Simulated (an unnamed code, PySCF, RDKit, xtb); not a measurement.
**BSi3: from the formula to a structure**

Task: start from the formula BSi3 (odd number of electrons), draw up candidate structures, narrow them down in stages, and characterise the one that lies lowest at 298.15 K.

Plan: many cheap relaxations first (GFN2-xTB), then density-functional screening, relaxation at r2SCAN-D4/def2-SVP, vibrations and a final energy. The numbers are computed, not measured.

6 further runs of the same task are left out: 6 set aside as unsound or not needed.

## (1) Drawing up candidates

All bonding patterns within simple valence rules are listed by program: one Lewis structure each, at most two rings and one unusual centre or charged pair. O–O, O–halogen and N–halogen bonds and N–N–N chains are not drawn. That gives 6 candidates.

```csv
label,SMILES,spin
c231,[Si]=[Si]1B=[Si]1,doublet
c275,B#[Si][Si]#[Si],doublet
c450,B1=[Si]=[Si]=[Si]1,doublet
c452,B1=[Si]2[Si]=[Si]12,doublet
c538,[Si]1B2[Si]=[Si]12,doublet
c730,[Si]=B[Si]#[Si],doublet
```

Candidates are built by distance geometry, with a force field where one applies, in up to four conformers (letters a to d). 10 starts with atoms placed at random are added, to find patterns that the rules miss.

## (2) Cheap relaxation of all starts

All 16 starts are relaxed the same way. One of them, c730a (enumerated, embedded by distance geometry and UFF), in full:

start.xyz reads:

```xyz
4
c730a
B     -1.397391     0.288298     0.442401
Si    -1.281259     0.598429    -0.450756
Si    -0.752076     0.611309     1.960009
Si     0.177546     1.169274     3.542232
```

Launch:

```bash
xtb start.xyz --gfn 2 --opt --uhf 1
```

Log (excerpt; [...] marks lines left out):

```text
* xtb version 6.7.1
[...]
          :  # basis functions                  34          :
[...]
          :  # electrons                        15          :
[...]
          :  Hamiltonian                  GFN2-xTB          :
[...]
          :  net charge                          0          :
          :  unpaired electrons                  1          :
[...]
   *** convergence criteria satisfied after 23 iterations ***
[...]
   *** GEOMETRY OPTIMIZATION CONVERGED AFTER 33 ITERATIONS ***
[...]
   *** convergence criteria satisfied after 3 iterations ***
[...]
         ::                     SUMMARY                     ::
         :::::::::::::::::::::::::::::::::::::::::::::::::::::
         :: total energy              -6.167113701688 Eh    ::
         :: gradient norm              0.000178149942 Eh/a0 ::
         :: HOMO-LUMO gap              0.178372130971 eV    ::
         ::.................................................::
         :: SCC energy                -6.230188126234 Eh    ::
         :: -> isotropic ES            0.019496176977 Eh    ::
         :: -> anisotropic ES         -0.000226229124 Eh    ::
         :: -> anisotropic XC         -0.059373164447 Eh    ::
         :: -> dispersion             -0.003989658332 Eh    ::
         :: repulsion energy           0.063074424546 Eh    ::
         :: add. restraining           0.000000000000 Eh    ::
         :: total charge               0.000000000368 e     ::
         :::::::::::::::::::::::::::::::::::::::::::::::::::::
[...]
         8        0.9693           -0.2011187              -5.4727 (HOMO)
         9        0.0308           -0.1945637              -5.2943 (LUMO)
[...]
     #   Z          covCN         q      C6AA      α(0)
     1   5 B        1.910    -0.100    48.204    14.614
     2  14 Si       0.955     0.063   242.636    33.845
     3  14 Si       1.926     0.017   203.163    30.295
     4  14 Si       0.970     0.021   245.157    34.019
[...]
     #   Z sym  total        # sym  WBO       # sym  WBO       # sym  WBO
 ---------------------------------------------------------------------------
     1   5 B    3.741 --     3 Si   1.760     2 Si   1.557     4 Si   0.424
     2  14 Si   2.037 --     1 B    1.557     3 Si   0.479
     3  14 Si   4.123 --     4 Si   1.883     1 B    1.760     2 Si   0.479
     4  14 Si   2.307 --     3 Si   1.883     1 B    0.424
 ---------------------------------------------------------------------------
[...]
molecular dipole:
                 x           y           z       tot (Debye)
 q only:       -0.002       0.002      -0.001
   full:        0.223       0.083       0.634       1.721
molecular quadrupole (traceless):
[...]
          | TOTAL ENERGY               -6.167113701688 Eh   |
          | GRADIENT NORM               0.000178149942 Eh/α |
          | HOMO-LUMO GAP               0.178372130971 eV   |
           -------------------------------------------------
[...]
```

## (3) Distinct minima at GFN2-xTB

14 of the 16 relaxations converged; 9 ended on a minimum already found. 5 distinct structures remain:

```csv
label,start,SMILES after,spin,energy (kcal/mol)
c730a,drawn,[Si]=B[Si]#[Si],doublet,0.0
c418,random,[Si]B1[Si][Si]1,doublet,21.8
c525,random and drawn,[B]1[Si][Si][Si]1 ‡,doublet,22.3
c399,random,[Si]1[B]2[Si][Si]12 ‡,doublet,23.9
c452a,drawn and random,[B]1[Si][Si][Si]1 ‡,doublet,32.4
```

‡ marks the bonded skeleton alone, with all bonds drawn single: no Lewis structure was assigned that passes a check against the bond lengths.

GFN2-xTB has no spin polarisation, so it can't rank spin states and is rough for open shells.

## (4) Second filter: single points

A choice of the minima (the low ones first, few conformers of a pattern, up to a cap) and the lowest that fell apart get a single point at r2SCAN-D4/def2-SVP on the tight-binding geometry, and one at HF/STO-3G for comparison. The first, c730a:

input.yaml reads:

```yaml
basis:
  gaussian:
    orbitals: def2-SVP
crystal:
  periodic: [false, false, false]
  atoms:
    - symbol: B
      position_ang: [-1.137542, 0.542232, 0.442300]
    - symbol: Si
      position_ang: [-1.761830, 0.335290, -1.283338]
    - symbol: Si
      position_ang: [-0.536421, 0.763321, 2.147844]
    - symbol: Si
      position_ang: [0.182613, 1.026467, 4.187080]
scf:
  lower_state_search: "off"
hamiltonian:
  xc: r2scan
  dispersion: d4
magnetization:
  spin_polarized: true
  initial_magnetization: 1
```

Launch:

```bash
dft run input.yaml --threads 1 --pin off --max-ram 2610MiB --events-out events.jsonl --progress --plain --runs-dir runs
```

Log (excerpt; [...] marks lines left out):

```text
Warning: RAYON_NUM_THREADS=1 ignored (pool sized by the plan → 1); use --threads N
Functional definition: r2SCAN
  name "r2SCAN"
[...]
742 factors; their error is unknown
[...]
mean field -24292.36647849 eV, -892.7280021270 hartree, gradient 4.3e-6 eV, S^2 1.247804; 0 other end points of the search recorded, 0 dependent functions left out
reference -24292.36648923 eV, -892.7280025218 hartree; 24, 23 occupied and 44, 45 virtual orbitals, 742 factors
Total energy: -24292.40507389 eV, -892.7294204820 hartree
Checks for a lower state left out: stability, starts, cluster_reference, orbital_swaps, neighbouring_geometries, increment
```

Wall time 17 s (1 thread of Intel Xeon Platinum 8375C at 2.90GHz (Ice Lake), shared host).

Relative energies in kcal/mol, each column from its lowest structure that stays in one piece:

```csv
label,SMILES,spin,GFN2-xTB,HF/STO-3G,r2SCAN-D4/def2-SVP
c399,[Si]1[B]2[Si][Si]12 ‡,doublet,23.9,0.0,0.0
c525,[B]1[Si][Si][Si]1 ‡,doublet,22.3,23.0,4.3
c418,[Si]B1[Si][Si]1,doublet,21.8,23.7,15.0
c730a,[Si]=B[Si]#[Si],doublet,0.0,48.5,48.4
```

‡ marks the bonded skeleton alone, with all bonds drawn single: no Lewis structure was assigned that passes a check against the bond lengths.

## (5) Relaxing the best candidates

3 candidates are relaxed at r2SCAN-D4/def2-SVP (chosen among the lowest in one piece). The first, c399:

input.yaml reads:

```yaml
crystal:
  periodic: [false, false, false]
  atoms:
    - symbol: B
      position_ang: [-0.674390, 0.432315, -0.200723]
    - symbol: Si
      position_ang: [1.148679, -0.085829, 0.639132]
    - symbol: Si
      position_ang: [0.691303, 1.614328, -0.846225]
    - symbol: Si
      position_ang: [-0.902922, -1.069334, 0.975727]
basis:
  gaussian:
    orbitals: def2-SVP
magnetization:
  spin_polarized: true
  initial_magnetization: 1
hamiltonian:
  xc: {name: r2SCAN}
  dispersion: d4
relax:
  f_tol: 0.003
```

Launch:

```bash
dft run input.yaml --threads 1 --pin off --max-ram 2610MiB --events-out events.jsonl --progress --plain --runs-dir runs
```

Log (excerpt; [...] marks lines left out):

```text
Warning: RAYON_NUM_THREADS=1 ignored (pool sized by the plan → 1); use --threads N
[...]
[... 2 set-up lines as earlier in the session ...]
[...]
742 factors; their error is unknown
[...]
mean field -24294.46654350 eV, -892.8051780926 hartree, gradient 4.1e-6 eV, S^2 0.768614; 9 other end points of the search recorded, 0 dependent functions left out
[...]
reference -24294.46655346 eV, -892.8051784588 hartree; 24, 23 occupied and 44, 45 virtual orbitals, 742 factors
relax step   1: F+E_penalty+E_count = -24294.50471212 eV  Δ(F+E_penalty+E_count) = +0.000e0 eV  max|allowed force component| = 9.212e-1 eV/Å  Δτ_max = 0.0000 Å  (212 SCF iters, accepted)
[...]
relax step   4: F+E_penalty+E_count = -24294.62925522 eV  Δ(F+E_penalty+E_count) = -4.103e-5 eV  max|allowed force component| = 9.027e-3 eV/Å  Δτ_max = 0.0011 Å  (46 SCF iters, accepted)
[...]
relax step   5: F+E_penalty+E_count = -24294.62926480 eV  Δ(F+E_penalty+E_count) = -9.583e-6 eV  max|allowed force component| = 5.275e-4 eV/Å  Δτ_max = 0.0016 Å  (48 SCF iters, accepted)
742 factors; their error is unknown
[...]
mean field -24294.59123993 eV, -892.8097606022 hartree, gradient 2.4e-5 eV, S^2 0.768126; 8 other end points of the search recorded, 0 dependent functions left out
[...]
reference -24294.59124993 eV, -892.8097609695 hartree; 24, 23 occupied and 44, 45 virtual orbitals, 742 factors
Total energy: -24294.62927480 eV, -892.8111583575 hartree
Atom 0 at    -0.626558     0.418830    -0.175773 Å, force     0.000188     0.000050     0.000197 eV/Å
Atom 1 at     1.115150    -0.074456     0.623374 Å, force    -0.000528     0.000094    -0.000116 eV/Å
Atom 2 at     0.713700     1.663675    -0.883410 Å, force     0.000063    -0.000178     0.000021 eV/Å
Atom 3 at    -0.939622    -1.116570     1.003719 Å, force     0.000277     0.000034    -0.000102 eV/Å
Dipole moment:     0.081013    -0.022990     0.037108 e Å
```

Wall time 50 s (1 thread of Intel Xeon Platinum 8375C at 2.90GHz (Ice Lake), shared host).

Energy change by step (eV): 0.0000, -0.1209, -0.1245, -0.1245, -0.1246.

After the run. Bond lengths: B1–Si2 1.979 Å, B1–Si3 1.961 Å, Si2–Si3 2.335 Å, B1–Si4 1.961 Å, Si2–Si4 2.335 Å. Angles: B1–Si2–Si3 53.3°, B1–Si2–Si4 53.3°, Si3–Si2–Si4 106.6°, Si2–B1–Si3 72.7°, Si2–B1–Si4 72.7°, Si3–B1–Si4 145.4°, B1–Si3–Si2 54.0°, B1–Si4–Si2 54.0°.

## (6) The relaxed candidates

```csv
label,spin,r2SCAN-D4/def2-SVP (kcal/mol),"r2SCAN-D4/def2-SVP, relaxed (kcal/mol)",time,note
c399,doublet,0.0,0.0,50 s,
c418,doublet,15.0,0.0,94 s,same minimum as c399
c525,doublet,4.3,4.9,45 s,
```

c399: Bond lengths: B1–Si2 1.979 Å, B1–Si3 1.961 Å, Si2–Si3 2.335 Å, B1–Si4 1.961 Å, Si2–Si4 2.335 Å. Angles: B1–Si2–Si3 53.3°, B1–Si2–Si4 53.3°, Si3–Si2–Si4 106.6°, Si2–B1–Si3 72.7°, Si2–B1–Si4 72.7°, Si3–B1–Si4 145.4°, B1–Si3–Si2 54.0°, B1–Si4–Si2 54.0°.

c418: Bond lengths: B1–Si2 1.979 Å, B1–Si3 1.961 Å, Si2–Si3 2.335 Å, B1–Si4 1.961 Å, Si2–Si4 2.335 Å. Angles: B1–Si2–Si3 53.3°, B1–Si2–Si4 53.3°, Si3–Si2–Si4 106.6°, Si2–B1–Si3 72.7°, Si2–B1–Si4 72.7°, Si3–B1–Si4 145.4°, B1–Si3–Si2 54.0°, B1–Si4–Si2 54.0°.

c525: Bond lengths: B1–Si2 1.882 Å, Si2–Si3 2.358 Å, B1–Si4 1.882 Å, Si3–Si4 2.358 Å. Angles: B1–Si2–Si3 65.9°, Si2–B1–Si4 133.7°, Si2–Si3–Si4 94.5°, B1–Si4–Si3 65.9°. A long bond or contact: B1–Si3 2.340 Å.

## (7) Harmonic analysis of the finalists

The lowest few in one piece go on as finalists. Harmonic vibrations at r2SCAN-D4/def2-SVP test each finalist and give the zero-point energy and the thermal terms. The first, c399:

input.yaml reads:

```yaml
crystal:
  periodic: [false, false, false]
  atoms:
    - symbol: B
      position_ang: [-0.626558, 0.418830, -0.175773]
    - symbol: Si
      position_ang: [1.115150, -0.074456, 0.623374]
    - symbol: Si
      position_ang: [0.713700, 1.663675, -0.883410]
    - symbol: Si
      position_ang: [-0.939622, -1.116570, 1.003719]
basis:
  gaussian: {orbitals: def2-SVP}
magnetization: {spin_polarized: true, initial_magnetization: 1}
hamiltonian: {xc: {name: r2SCAN}, dispersion: d4}
scf: {lower_state_search: off}
phonons: {}
```

Launch:

```bash
dft run input.yaml --threads 1 --pin off --max-ram 2610MiB --events-out events.jsonl --progress --plain --runs-dir runs
```

Log (excerpt; [...] marks lines left out):

```text
Warning: RAYON_NUM_THREADS=1 ignored (pool sized by the plan → 1); use --threads N
[... 2 set-up lines as earlier in the session ...]
[...]
742 factors; their error is unknown
[...]
mean field -24294.59123994 eV, -892.8097606023 hartree, gradient 3.9e-6 eV, S^2 0.768126; 0 other end points of the search recorded, 0 dependent functions left out
[...]
reference -24294.59124993 eV, -892.8097609697 hartree; 24, 23 occupied and 44, 45 virtual orbitals, 742 factors
[...]
742 factors; their error is unknown
[...]
mean field -24294.59118894 eV, -892.8097587282 hartree, gradient 3.0e-6 eV, S^2 0.768092; 0 other end points of the search recorded, 0 dependent functions left out
[...]
reference -24294.59119893 eV, -892.8097590955 hartree; 24, 23 occupied and 44, 45 virtual orbitals, 742 factors
[...]
742 factors; their error is unknown
[...]
742 factors; their error is unknown
mean field -24294.59122297 eV, -892.8097599789 hartree, gradient 2.6e-6 eV, S^2 0.768110; 0 other end points of the search recorded, 0 dependent functions left out
[...]
reference -24294.59123297 eV, -892.8097603462 hartree; 24, 23 occupied and 44, 45 virtual orbitals, 742 factors
Total energy: -24294.62927480 eV, -892.8111583577 hartree
Atom 0 at    -0.626558     0.418830    -0.175773 Å, force     0.000199     0.000058     0.000193 eV/Å
Atom 1 at     1.115150    -0.074456     0.623374 Å, force    -0.000532     0.000094    -0.000116 eV/Å
Atom 2 at     0.713700     1.663675    -0.883410 Å, force     0.000057    -0.000184     0.000024 eV/Å
Atom 3 at    -0.939622    -1.116570     1.003719 Å, force     0.000277     0.000031    -0.000101 eV/Å
Dipole moment:     0.081014    -0.022991     0.037108 e Å
Vibrations: 109.05 321.01 378.10 434.03 724.09 799.93 cm⁻¹, zero-point energy 0.171483 eV
Checks for a lower state left out: stability, starts, cluster_reference, orbital_swaps, neighbouring_geometries, increment
```

Wall time 59 s (1 thread of Intel Xeon Platinum 8375C at 2.90GHz (Ice Lake), shared host).

## (8) Zero-point energy and free-energy terms

At 298.15 K and 1 atm, ideal gas, rigid rotor and harmonic oscillator:

```csv
label,SMILES,spin,point group,lowest mode (cm⁻¹),zero-point (kcal/mol),G − E (kcal/mol)
c399,[Si]1[B]2[Si][Si]12 ‡,doublet,C2v,109,4.0,-14.1
c525,[B]1[Si][Si][Si]1 ‡,doublet,C2v,101,3.9,-14.3
```

‡ marks the bonded skeleton alone, with all bonds drawn single: no Lewis structure was assigned that passes a check against the bond lengths.

## (9) Last filter: a higher level

Single points at CCSD(T)/def2-SVP + MP2/def2-TZVPP - MP2/def2-SVP on the refined geometries decide the order.

c399, CCSD(T)/def2-SVP:

input.yaml reads:

```yaml
basis:
  gaussian: {orbitals: def2-SVP}
crystal:
  periodic: [false, false, false]
  atoms:
    - {symbol: B, position_ang: [-0.626558, 0.418830, -0.175773]}
    - {symbol: Si, position_ang: [1.115150, -0.074456, 0.623374]}
    - {symbol: Si, position_ang: [0.713700, 1.663675, -0.883410]}
    - {symbol: Si, position_ang: [-0.939622, -1.116570, 1.003719]}
magnetization: {spin_polarized: true, initial_magnetization: 1}
correlation: {method: ccsd_t, frozen_orbitals: {B: 1, Si: 5}}
scf: {omitted_lower_state_checks: [cluster_reference]}
```

Launch:

```bash
dft run input.yaml --threads 1 --pin off --max-ram 2610MiB --events-out events.jsonl --progress --plain --runs-dir runs
```

Log (excerpt; [...] marks lines left out):

```text
Warning: RAYON_NUM_THREADS=1 ignored (pool sized by the plan → 1); use --threads N
Functional definition: HF
  name "HF"
[...]
642 factors; integrals over basis functions are off by at most 8.5e-4 eV
[...]
mean field -24246.35688967 eV, -891.0371809243 hartree, gradient 2.5e-6 eV, S^2 0.802802; 8 other end points of the search recorded, 0 dependent functions left out
16 core orbitals not correlated: weight in the atoms' cores, before any rotation towards them, 1.000 or more for the frozen orbitals, at most 0.000 for the correlated occupied ones
reference -24246.35688967 eV, -891.0371809243 hartree; 8, 7 occupied and 44, 45 virtual orbitals, 642 factors
second order -8.72882426 eV of doubles, -0.00000000 eV of singles
cycle   1  -9.05769017 eV  change   -3.3e-1 eV  update   1.2e-1
[...]
cycle  12  -9.58410393 eV  change    8.3e-6 eV  update   9.5e-6
perturbative correction -0.68050758 eV, -0.0250081922 hartree
Total energy: -24256.62150117 eV, -891.4143984396 hartree
Checks for a lower state left out: cluster_reference
```

Run time: 7.2 s. Hardware: 1 thread of Intel Xeon Platinum 8375C at 2.90GHz (Ice Lake), shared host.

## (10) c399 at MP2/def2-TZVPP

input.yaml reads:

```yaml
crystal:
  periodic: [false, false, false]
  atoms:
    - {symbol: B, position_ang: [-0.626558, 0.418830, -0.175773]}
    - {symbol: Si, position_ang: [1.115150, -0.074456, 0.623374]}
    - {symbol: Si, position_ang: [0.713700, 1.663675, -0.883410]}
    - {symbol: Si, position_ang: [-0.939622, -1.116570, 1.003719]}
basis:
  gaussian: {orbitals: def2-TZVPP}
magnetization: {spin_polarized: true, initial_magnetization: 1}
correlation: {method: mp2, frozen_orbitals: {B: 1, Si: 5}}
```

Launch:

```bash
dft run input.yaml --threads 1 --pin off --max-ram 2610MiB --events-out events.jsonl --progress --plain --runs-dir runs
```

Log (excerpt; [...] marks lines left out):

```text
Warning: RAYON_NUM_THREADS=1 ignored (pool sized by the plan → 1); use --threads N
[... 2 set-up lines as earlier in the session ...]
[...]
951 factors; integrals over basis functions are off by at most 6.5e-4 eV
[...]
mean field -24255.20362279 eV, -891.3622923699 hartree, gradient 3.2e-6 eV, S^2 0.869718; 8 other end points of the search recorded, 0 dependent functions left out
16 core orbitals not correlated: weight in the atoms' cores, before any rotation towards them, 1.000 or more for the frozen orbitals, at most 0.000 for the correlated occupied ones
reference -24255.20362279 eV, -891.3622923699 hartree; 8, 7 occupied and 133, 134 virtual orbitals, 951 factors
second order -10.52059204 eV of doubles, -0.00000000 eV of singles
Total energy: -24265.72421482 eV, -891.7489169961 hartree
```

Wall time 33 s (1 thread of Intel Xeon Platinum 8375C at 2.90GHz (Ice Lake), shared host).

## (11) c525 at CCSD(T)/def2-SVP

input.yaml reads:

```yaml
crystal:
  periodic: [false, false, false]
  atoms:
    - {symbol: B, position_ang: [-0.812878, -0.340719, 0.980242]}
    - {symbol: Si, position_ang: [-1.250675, -2.080885, 0.413174]}
    - {symbol: Si, position_ang: [-0.401081, -0.696600, -1.295718]}
    - {symbol: Si, position_ang: [-0.114837, 1.174604, 0.109640]}
basis:
  gaussian:
    orbitals: def2-SVP
magnetization:
  spin_polarized: true
  initial_magnetization: 1
correlation:
  method: ccsd_t
  frozen_orbitals: {B: 1, Si: 5}
scf:
  omitted_lower_state_checks: [cluster_reference]
```

Launch:

```bash
dft run input.yaml --threads 1 --pin off --max-ram 2610MiB --events-out events.jsonl --progress --plain --runs-dir runs
```

Log (excerpt; [...] marks lines left out):

```text
Warning: RAYON_NUM_THREADS=1 ignored (pool sized by the plan → 1); use --threads N
[... 2 set-up lines as earlier in the session ...]
[...]
644 factors; integrals over basis functions are off by at most 9.3e-4 eV
[...]
mean field -24245.79751878 eV, -891.0166244232 hartree, gradient 2.7e-6 eV, S^2 0.842174; 14 other end points of the search recorded, 0 dependent functions left out
16 core orbitals not correlated: weight in the atoms' cores, before any rotation towards them, 1.000 or more for the frozen orbitals, at most 0.000 for the correlated occupied ones
reference -24245.79751878 eV, -891.0166244232 hartree; 8, 7 occupied and 44, 45 virtual orbitals, 644 factors
second order -9.04895877 eV of doubles, -0.00000000 eV of singles
cycle   1  -9.19087415 eV  change   -1.4e-1 eV  update   1.4e-1
[...]
cycle  14  -9.83908723 eV  change    4.8e-6 eV  update   8.6e-6
perturbative correction -0.79735991 eV, -0.0293024363 hartree
Total energy: -24256.43396592 eV, -891.4075066459 hartree
Checks for a lower state left out: cluster_reference
```

Run time: 13 s. Hardware: 1 thread of Intel Xeon Platinum 8375C at 2.90GHz (Ice Lake), shared host.

## (12) Putting it together

Energies in kcal/mol from c399; G adds the thermal terms to the CCSD(T)/def2-SVP + MP2/def2-TZVPP - MP2/def2-SVP energy. The columns left of the relaxed level are at the tight-binding geometries.

```csv
label,SMILES,spin,GFN2-xTB,HF/STO-3G,r2SCAN-D4/def2-SVP,"r2SCAN-D4/def2-SVP, relaxed",HF/def2-SVP,MP2/def2-SVP,CCSD(T)/def2-SVP + MP2/def2-TZVPP - MP2/def2-SVP,G,share at equilibrium,T1
c399,[Si]1[B]2[Si][Si]12 ‡,doublet,0.0,0.0,0.0,0.0,0.0,0.0,0.0,0.0,99.0 %,0.024
c525,[B]1[Si][Si][Si]1 ‡,doublet,-1.6,23.0,4.3,4.9,12.9,5.5,2.8,2.7,1.0 %,0.042
```

‡ marks the bonded skeleton alone, with all bonds drawn single: no Lewis structure was assigned that passes a check against the bond lengths.

Lowest found: c399, `[Si]1[B]2[Si][Si]12` ‡, a doublet of point group C2v. Bond lengths: B1–Si2 1.979 Å, B1–Si3 1.961 Å, Si2–Si3 2.335 Å, B1–Si4 1.961 Å, Si2–Si4 2.335 Å. Angles: B1–Si2–Si3 53.3°, B1–Si2–Si4 53.3°, Si3–Si2–Si4 106.6°, Si2–B1–Si3 72.7°, Si2–B1–Si4 72.7°, Si3–B1–Si4 145.4°, B1–Si3–Si2 54.0°, B1–Si4–Si2 54.0°.

```xyz
4

B    -0.6266    0.4188   -0.1758
Si    1.1152   -0.0745    0.6234
Si    0.7137    1.6637   -0.8834
Si   -0.9396   -1.1166    1.0037
```

‡ marks the bonded skeleton alone, with all bonds drawn single: no Lewis structure was assigned that passes a check against the bond lengths.

[end of part 1 of 2]
